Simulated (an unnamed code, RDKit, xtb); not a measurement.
**C6H2N2Se: which of the isomers drawn lies lowest?**

Which of a sample of isomers of C6H2N2Se is the most stable in the gas at 298.15 K, and what are its properties? The sample is small against all isomers, and the most stable one of this formula need not be in it.

Plan: many cheap relaxations first (GFN2-xTB), then density-functional screening, relaxation at r2SCAN-D4/def2-SVP, vibrations (at GFN2-xTB) and a final energy. The numbers are computed, not measured.

## 1. Candidates

Isomers were taken from a list of plausible structures; this is a sample, not all of them. That gives 4 candidates.

Candidates are built by distance geometry, with a force field where one applies, in up to four conformers (letters a to d).

## 2. Search with GFN2-xTB

All 4 starts are relaxed the same way. One of them, c743a (taken from a list of positional isomers, embedded by distance geometry and UFF), in full:

Contents of start.xyz:

```xyz
11
c743a
C     -0.690586     3.645314    -0.209986
C     -1.081449     2.375816     0.272018
C     -1.150859     2.180710     1.628847
C     -1.677228     0.104480    -0.061709
C     -1.329642     1.295239    -0.576450
C     -1.267723     1.473050    -2.060758
N     -0.410244     4.683588    -0.652569
N     -1.209986     1.516509    -3.159042
Se    -1.683286     0.273957     1.898446
H     -0.911880     2.896156     2.322826
H     -1.915005    -0.767133    -0.656952
```

On the command line:

```bash
xtb start.xyz --gfn 2 --opt
```

Log, shortened:

```text
* xtb version 6.7.1
[...]
          :  # basis functions                  44          :
[...]
          :  # electrons                        42          :
[...]
          :  Hamiltonian                  GFN2-xTB          :
[...]
          :  net charge                          0          :
          :  unpaired electrons                  0          :
[...]
   *** convergence criteria satisfied after 14 iterations ***
[...]
   *** GEOMETRY OPTIMIZATION CONVERGED AFTER 12 ITERATIONS ***
[...]
   *** convergence criteria satisfied after 3 iterations ***
[...]
         ::                     SUMMARY                     ::
         :::::::::::::::::::::::::::::::::::::::::::::::::::::
         :: total energy             -22.771501086329 Eh    ::
         :: gradient norm              0.000903819457 Eh/a0 ::
         :: HOMO-LUMO gap              3.308200472111 eV    ::
         ::.................................................::
         :: SCC energy               -23.194653138108 Eh    ::
         :: -> isotropic ES            0.016086948287 Eh    ::
         :: -> anisotropic ES          0.004229997826 Eh    ::
         :: -> anisotropic XC          0.036930475845 Eh    ::
         :: -> dispersion             -0.011487224327 Eh    ::
         :: repulsion energy           0.423152051779 Eh    ::
         :: add. restraining           0.000000000000 Eh    ::
         :: total charge               0.000000000000 e     ::
         :::::::::::::::::::::::::::::::::::::::::::::::::::::
[...]
        21        2.0000           -0.4263854             -11.6025 (HOMO)
        22                         -0.3048112              -8.2943 (LUMO)
[...]
     #   Z          covCN         q      C6AA      α(0)
     1   6          1.904     0.116    28.256     8.585
     2   6          3.145     0.017    27.375     8.560
     3   6          2.926    -0.033    28.833     8.806
     4   6          2.926    -0.033    28.833     8.806
     5   6          3.145     0.017    27.375     8.560
     6   6          1.904     0.116    28.255     8.585
     7   7          0.911    -0.211    25.595     7.317
     8   7          0.911    -0.211    25.594     7.317
     9  34          2.293     0.088   232.801    26.586
    10   1          0.926     0.067     2.113     2.273
    11   1          0.926     0.067     2.113     2.273
[...]
     #   Z sym  total        # sym  WBO       # sym  WBO       # sym  WBO
 ---------------------------------------------------------------------------
     1   6      3.952 --     7      2.803     2      1.098
     2   6      3.987 --     3      1.538     5      1.148     1      1.098
     3   6      3.966 --     2      1.538     9      1.257    10      0.957
     4   6      3.966 --     5      1.538     9      1.257    11      0.957
     5   6      3.987 --     4      1.538     2      1.148     6      1.098
     6   6      3.952 --     8      2.803     5      1.098
     7   7      3.015 --     1      2.803
     8   7      3.015 --     6      2.803
     9  34      2.844 --     4      1.257     3      1.257
    10   1      0.994 --     3      0.957
    11   1      0.994 --     4      0.957
 ---------------------------------------------------------------------------
[...]
molecular dipole:
                 x           y           z       tot (Debye)
 q only:       -0.329      -1.081       1.447
   full:       -0.449      -1.477       1.980       6.381
molecular quadrupole (traceless):
[...]
          | TOTAL ENERGY              -22.771501086329 Eh   |
          | GRADIENT NORM               0.000903819457 Eh/α |
          | HOMO-LUMO GAP               3.308200472111 eV   |
           -------------------------------------------------
[...]
```

## 3. The minima found

4 of the 4 relaxations converged. 4 distinct structures remain:

```csv
label,start,SMILES after,spin,energy (kcal/mol)
c601a,drawn,N#Cc1ccc(C#N)[se]1,singlet,0.0
c284a,drawn,N#Cc1c[se]c(C#N)c1,singlet,0.5
c081a,drawn,N#Cc1cc[se]c1C#N,singlet,0.8
c743a,drawn,N#Cc1c[se]cc1C#N,singlet,1.2
```

## 4. Second filter: single points

A choice of the minima (the low ones first, few conformers of a pattern, up to a cap) and the lowest that fell apart get a single point at r2SCAN-D4/def2-SVP on the tight-binding geometry, and one at HF/STO-3G for comparison. The lowest singlets are also tried as triplets at the same geometry (label ending in t). The first, c601a:

Contents of input.yaml:

```yaml
crystal:
  periodic: [false, false, false]
  atoms:
    - {symbol: C, position_ang: [-0.214483, 4.304001, 0.212041]}
    - {symbol: C, position_ang: [-0.691607, 3.007329, -0.002311]}
    - {symbol: C, position_ang: [-1.528658, 2.310869, 0.840389]}
    - {symbol: C, position_ang: [-1.865585, 1.025837, 0.398417]}
    - {symbol: C, position_ang: [-1.304635, 0.667525, -0.807015]}
    - {symbol: C, position_ang: [-1.486221, -0.555101, -1.461009]}
    - {symbol: N, position_ang: [0.169217, 5.370566, 0.392556]}
    - {symbol: "N", position_ang: [-1.637798, -1.558590, -1.997121]}
    - {symbol: Se, position_ang: [-0.230878, 2.023395, -1.529904]}
    - {symbol: H, position_ang: [-1.890269, 2.730134, 1.764077]}
    - {symbol: H, position_ang: [-2.511146, 0.363310, 0.949871]}
basis:
  gaussian: {orbitals: def2-SVP}
scf: {lower_state_search: "off"}
hamiltonian: {xc: {name: r2SCAN}, dispersion: d4}
output: {orbitals: {seedname: orbitals}}
```

On the command line:

```bash
dft run input.yaml --threads 2 --pin off --max-ram 5220MiB --events-out events.jsonl --progress --plain --runs-dir runs
```

Log, shortened:

```text
Warning: RAYON_NUM_THREADS=2 ignored (pool sized by the plan → 2); use --threads N
Functional definition: r2SCAN
  name "r2SCAN"
[...]
1754 factors; their error is unknown
[...]
mean field -74561.92196778 eV, -2740.1000924301 hartree, gradient 2.5e-6 eV, S^2 0.000000; 0 other end points of the search recorded, 0 dependent functions left out
reference -74561.92197607 eV, -2740.1000927346 hartree; 43, 43 occupied and 111, 111 virtual orbitals, 1754 factors
Total energy: -74562.02240671 eV, -2740.1037834928 hartree
Checks for a lower state left out: stability, starts, cluster_reference, orbital_swaps, neighbouring_geometries, increment
```

It took 4.8 s on 2 threads of Arm Neoverse V2, shared host; peak memory 0.22 GiB.

Relative energies in kcal/mol, each column from its lowest structure that stays in one piece:

```csv
label,SMILES,spin,GFN2-xTB,HF/STO-3G,r2SCAN-D4/def2-SVP
c601a,N#Cc1ccc(C#N)[se]1,singlet,0.0,0.7,0.0
c284a,N#Cc1c[se]c(C#N)c1,singlet,0.5,0.0,1.1
c081a,N#Cc1cc[se]c1C#N,singlet,0.8,1.2,1.8
c743a,N#Cc1c[se]cc1C#N,singlet,1.2,0.6,2.9
c601at,N#Cc1ccc(C#N)[se]1,triplet,–,–,61.8
c081at,N#Cc1cc[se]c1C#N,triplet,–,–,66.3
c284at,N#Cc1c[se]c(C#N)c1,triplet,–,–,70.4
```

## 5. Relaxing the best candidates

4 candidates are relaxed at r2SCAN-D4/def2-SVP (chosen among the lowest in one piece). The first, c601a:

input.yaml: that of step 4 with these lines changed.

```diff
@@ -9,3 +9,3 @@
     - {symbol: C, position_ang: [-1.486221, -0.555101, -1.461009]}
-    - {symbol: N, position_ang: [0.169217, 5.370566, 0.392556]}
+    - {symbol: "N", position_ang: [0.169217, 5.370566, 0.392556]}
     - {symbol: "N", position_ang: [-1.637798, -1.558590, -1.997121]}
@@ -16,4 +16,4 @@
   gaussian: {orbitals: def2-SVP}
+hamiltonian: {xc: r2scan, dispersion: d4}
 scf: {lower_state_search: "off"}
-hamiltonian: {xc: {name: r2SCAN}, dispersion: d4}
-output: {orbitals: {seedname: orbitals}}
+relax: {f_tol: 0.006}
```

On the command line:

```bash
dft run input.yaml --threads 2 --pin off --max-ram 5220MiB --events-out events.jsonl --progress --plain --runs-dir runs
```

Log, shortened:

```text
Warning: RAYON_NUM_THREADS=2 ignored (pool sized by the plan → 2); use --threads N
[...]
[... 2 set-up lines as earlier in the session ...]
[...]
1754 factors; their error is unknown
[...]
mean field -74561.92196709 eV, -2740.1000924045 hartree, gradient 5.9e-6 eV, S^2 0.000000; 0 other end points of the search recorded, 0 dependent functions left out
[...]
reference -74561.92197537 eV, -2740.1000927090 hartree; 43, 43 occupied and 111, 111 virtual orbitals, 1754 factors
relax step   1: F+E_penalty+E_count = -74562.02239773 eV  Δ(F+E_penalty+E_count) = +0.000e0 eV  max|allowed force component| = 2.325e0 eV/Å  Δτ_max = 0.0000 Å  (23 SCF iters, accepted)
[...]
relax step   5: F+E_penalty+E_count = -74562.10440808 eV  Δ(F+E_penalty+E_count) = -4.403e-4 eV  max|allowed force component| = 7.143e-3 eV/Å  Δτ_max = 0.0178 Å  (22 SCF iters, accepted)
[...]
Atom 2 at    -1.542799     2.312494     0.863068 Å, force    -0.002420     0.000435     0.004723 eV/Å
Atom 3 at    -1.881447     1.016980     0.416865 Å, force    -0.003038    -0.002167     0.003749 eV/Å
Atom 4 at    -1.318414     0.654657    -0.798016 Å, force     0.001483     0.000735    -0.001703 eV/Å
Atom 5 at    -1.478805    -0.568346    -1.483274 Å, force     0.001439     0.002072    -0.001110 eV/Å
Atom 6 at     0.221489     5.403634     0.341955 Å, force     0.001078     0.001801     0.000335 eV/Å
Atom 7 at    -1.602227    -1.575082    -2.061737 Å, force    -0.000189    -0.001858    -0.000912 eV/Å
Atom 8 at    -0.249272     2.021741    -1.506788 Å, force    -0.001939    -0.000316     0.002601 eV/Å
Atom 9 at    -1.905751     2.742286     1.799001 Å, force     0.000964     0.000372    -0.001779 eV/Å
Atom 10 at    -2.533933     0.339300     0.971333 Å, force     0.001039     0.000243    -0.001684 eV/Å
Dipole moment:    -0.205566    -0.050272     0.301907 e Å
Checks for a lower state left out: stability, starts, cluster_reference, orbital_swaps, neighbouring_geometries, increment
```

Run time: 31 s. Hardware: 2 threads of Arm Neoverse V2, shared host; peak memory 0.22 GiB.

Energy change by step (eV): 0.0000, -0.0780, -0.0811, -0.0816, -0.0820, -0.0820.

After the run. Bond lengths: C1–C2 1.411 Å, C2–C3 1.387 Å, C3–C4 1.411 Å, C4–C5 1.387 Å, C5–C6 1.411 Å, C1–N7 1.168 Å, C6–N8 1.168 Å, C2–Se9 1.875 Å, C5–Se9 1.875 Å, C3–H10 1.092 Å, C4–H11 1.092 Å. Some angles: C1–C2–C3 127.3°, C1–C2–Se9 120.9°, C3–C2–Se9 111.8°, C2–C1–N7 179.2°, C2–C3–C4 114.8°, C3–C4–C5 114.8°, C4–C5–C6 127.3°, C4–C5–Se9 111.8°, C6–C5–Se9 120.9°, C5–C6–N8 179.2°.

## 6. The relaxed candidates

```csv
label,spin,r2SCAN-D4/def2-SVP (kcal/mol),"r2SCAN-D4/def2-SVP, relaxed (kcal/mol)",time
c601a,singlet,0.0,0.0,31 s
c284a,singlet,1.1,1.1,37 s
c081a,singlet,1.8,1.8,38 s
c743a,singlet,2.9,2.9,32 s
```

c601a: Bond lengths: C1–C2 1.411 Å, C2–C3 1.387 Å, C3–C4 1.411 Å, C4–C5 1.387 Å, C5–C6 1.411 Å, C1–N7 1.168 Å, C6–N8 1.168 Å, C2–Se9 1.875 Å, C5–Se9 1.875 Å, C3–H10 1.092 Å, C4–H11 1.092 Å. Some angles: C1–C2–C3 127.3°, C1–C2–Se9 120.9°, C3–C2–Se9 111.8°, C2–C1–N7 179.2°, C2–C3–C4 114.8°, C3–C4–C5 114.8°, C4–C5–C6 127.3°, C4–C5–Se9 111.8°, C6–C5–Se9 120.9°, C5–C6–N8 179.2°.

c284a: Bond lengths: C1–C2 1.427 Å, C2–C3 1.387 Å, C4–C5 1.411 Å, C2–C6 1.430 Å, C4–C6 1.379 Å, C1–N7 1.165 Å, C5–N8 1.167 Å, C3–Se9 1.841 Å, C4–Se9 1.883 Å, C3–H10 1.091 Å, C6–H11 1.092 Å. Some angles: C1–C2–C3 122.5°, C1–C2–C6 122.9°, C3–C2–C6 114.7°, C2–C1–N7 179.9°, C2–C3–Se9 112.2°, C4–C5–N8 178.9°, C5–C4–C6 127.5°, C5–C4–Se9 121.0°, C6–C4–Se9 111.4°, C2–C6–C4 114.2°.

c081a: Bond lengths: C1–C2 1.424 Å, C2–C3 1.430 Å, C3–C4 1.370 Å, C2–C5 1.398 Å, C5–C6 1.409 Å, C1–N7 1.165 Å, C6–N8 1.168 Å, C4–Se9 1.854 Å, C5–Se9 1.870 Å, C3–H10 1.092 Å, C4–H11 1.091 Å. Some angles: C1–C2–C3 123.0°, C1–C2–C5 122.6°, C3–C2–C5 114.4°, C2–C1–N7 179.0°, C2–C3–C4 114.5°, C3–C4–Se9 112.6°, C2–C5–C6 127.5°, C2–C5–Se9 111.0°, C6–C5–Se9 121.5°, C5–C6–N8 178.5°.

c743a: Bond lengths: C1–C2 1.425 Å, C2–C3 1.379 Å, C2–C5 1.450 Å, C4–C5 1.379 Å, C5–C6 1.425 Å, C1–N7 1.165 Å, C6–N8 1.165 Å, C3–Se9 1.850 Å, C4–Se9 1.850 Å, C3–H10 1.090 Å, C4–H11 1.090 Å. Some angles: C1–C2–C3 122.7°, C1–C2–C5 123.2°, C3–C2–C5 114.0°, C2–C1–N7 179.5°, C2–C3–Se9 111.9°, C2–C5–C4 114.0°, C2–C5–C6 123.2°, C4–C5–C6 122.7°, C5–C4–Se9 111.9°, C5–C6–N8 179.5°.

(Part 1 of 2 ends here.)
